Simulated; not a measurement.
**SiH4 (silane) at B2PLYP/cc-pVTZ**

What is the electronic atomisation energy of SiH4 (silane) at B2PLYP/cc-pVTZ? 

Program for the calculation: unnamed code.

34 further runs of the same task are left out: 34 set aside as unsound or not needed.

**1. The system as given**

The species is SiH4 (5 atoms), meant as a singlet with charge 0. As SMILES, `[SiH4]`. The shape is that of a PBE0-D4/def2-TZVP optimisation.

Bond lengths: Si1–H2 1.485 Å, Si1–H3 1.485 Å, Si1–H4 1.485 Å, Si1–H5 1.485 Å. Angles: H2–Si1–H3 109.5°, H2–Si1–H4 109.5°, H2–Si1–H5 109.5°, H3–Si1–H4 109.5°, H3–Si1–H5 109.5°, H4–Si1–H5 109.5°.

**2. The energy at B2PLYP/cc-pVTZ**

Contents of in.yaml:

```yaml
crystal:
  periodic: [false, false, false]
  atoms:
    - symbol: Si
      position_ang: [-0.000000, 0.000000, -0.000100]
    - symbol: H
      position_ang: [0.967600, -0.688400, 0.890900]
    - symbol: H
      position_ang: [-1.331000, 0.044900, 0.656000]
    - symbol: H
      position_ang: [-0.105100, -0.740300, -1.282600]
    - symbol: H
      position_ang: [0.468500, 1.383800, -0.264200]
basis:
  gaussian:
    orbitals: cc-pVTZ
magnetization:
  spin_polarized: false
  initial_magnetization: 0
accuracy: high
output:
  orbitals: {seedname: orbitals}
correlation:
  frozen_orbitals: {H: 0, Si: 5}
hamiltonian:
  xc: {name: B2PLYP}
```

On the command line:

```bash
$ dft run in.yaml --threads 1 --pin off --max-ram 3480MiB --events-out events.jsonl --progress --plain --runs-dir runs
```

What it wrote:

```text
Warning: RAYON_NUM_THREADS=1 ignored (pool sized by the plan → 1); use --threads N
Functional definition: B2PLYP
  name "B2PLYP"
  parameter a = 0.53
  parameter c = 0.27
  exchange = (1 - a)*b88_x + a*exact_x
  correlation = (1 - c)*lyp_c + c*(mp2_os + mp2_ss)
1521 factors; integrals over basis functions are off by at most 3.1e-9 eV
mean field evaluation 1: about -7937.7828 eV, gradient 6.3e0 eV
mean field evaluation 2: about -7937.7847 eV, gradient 6.3e0 eV
mean field evaluation 4: about -7937.9470 eV, gradient 6.3e-1 eV
mean field evaluation 8: about -7937.9478 eV, gradient 7.0e-4 eV
mean field -7937.94781137 eV, -291.7142015334 hartree, gradient 3.5e-8 eV, S^2 0.000000; 0 other end points of the search recorded, 0 dependent functions left out
5 core orbitals not correlated: weight in the atoms' cores, before any rotation towards them, 1.000 or more for the frozen orbitals, at most 0.000 for the correlated occupied ones
reference -7937.94783423 eV, -291.7142023736 hartree; 4, 4 occupied and 81, 81 virtual orbitals, 1521 factors
second order -4.77342199 eV of doubles, -0.00000000 eV of singles
Total energy: -7939.23665817 eV, -291.7615657797 hartree
```

Run time: 4.5 s. Hardware: 1 thread of Arm Neoverse V1, shared host; peak memory 0.18 GiB.

**3. The H atom**

Contents of molecule.yaml:

```yaml
crystal:
  periodic: [false, false, false]
  atoms:
    - {symbol: H, position_ang: [0.000000, 0.000000, 0.000000]}
basis:
  gaussian: {orbitals: cc-pVTZ}
magnetization: {spin_polarized: true, initial_magnetization: 1}
hamiltonian: {xc: {name: B2PLYP}}
correlation: {frozen_orbitals: {H: 0}}
accuracy: high
```

Run the same way, it converges to -0.49861 Eh (log not shown).

**4. The Si atom**

Contents of input.yaml:

```yaml
crystal:
  periodic: [false, false, false]
  atoms:
    - {symbol: Si, position_ang: [0.000000, 0.000000, 0.000000]}
basis:
  gaussian:
    orbitals: cc-pVTZ
total_charge: 0
magnetization:
  spin_polarized: true
  initial_magnetization: 2
hamiltonian:
  xc: {name: B2PLYP}
correlation:
  frozen_orbitals: {Si: 5}
accuracy: high
```

Run the same way, it converges to -289.25844 Eh (log not shown).

**5. What came out**

At B2PLYP/cc-pVTZ, 5 core orbitals frozen:

| quantity | value |
| --- | --- |
| molecule: total energy | -291.76157 Eh |
| molecule: HOMO energy (SCF part's orbitals) | -11.12 eV |
| molecule: LUMO energy (SCF part's orbitals) | 2.30 eV |
| molecule: HOMO–LUMO gap (SCF part's orbitals) | 13.42 eV |
| H atom: total energy | -0.49861 Eh |
| H atom: ⟨S²⟩ | 0.750 |
| Si atom: total energy | -289.25844 Eh |
| Si atom: ⟨S²⟩ | 2.007 |
| electronic atomisation energy | 13.842 eV |

What this shows: Taking the molecule apart into free atoms costs 13.84 eV (1336 kJ/mol), before zero-point energy and without spin-orbit coupling.
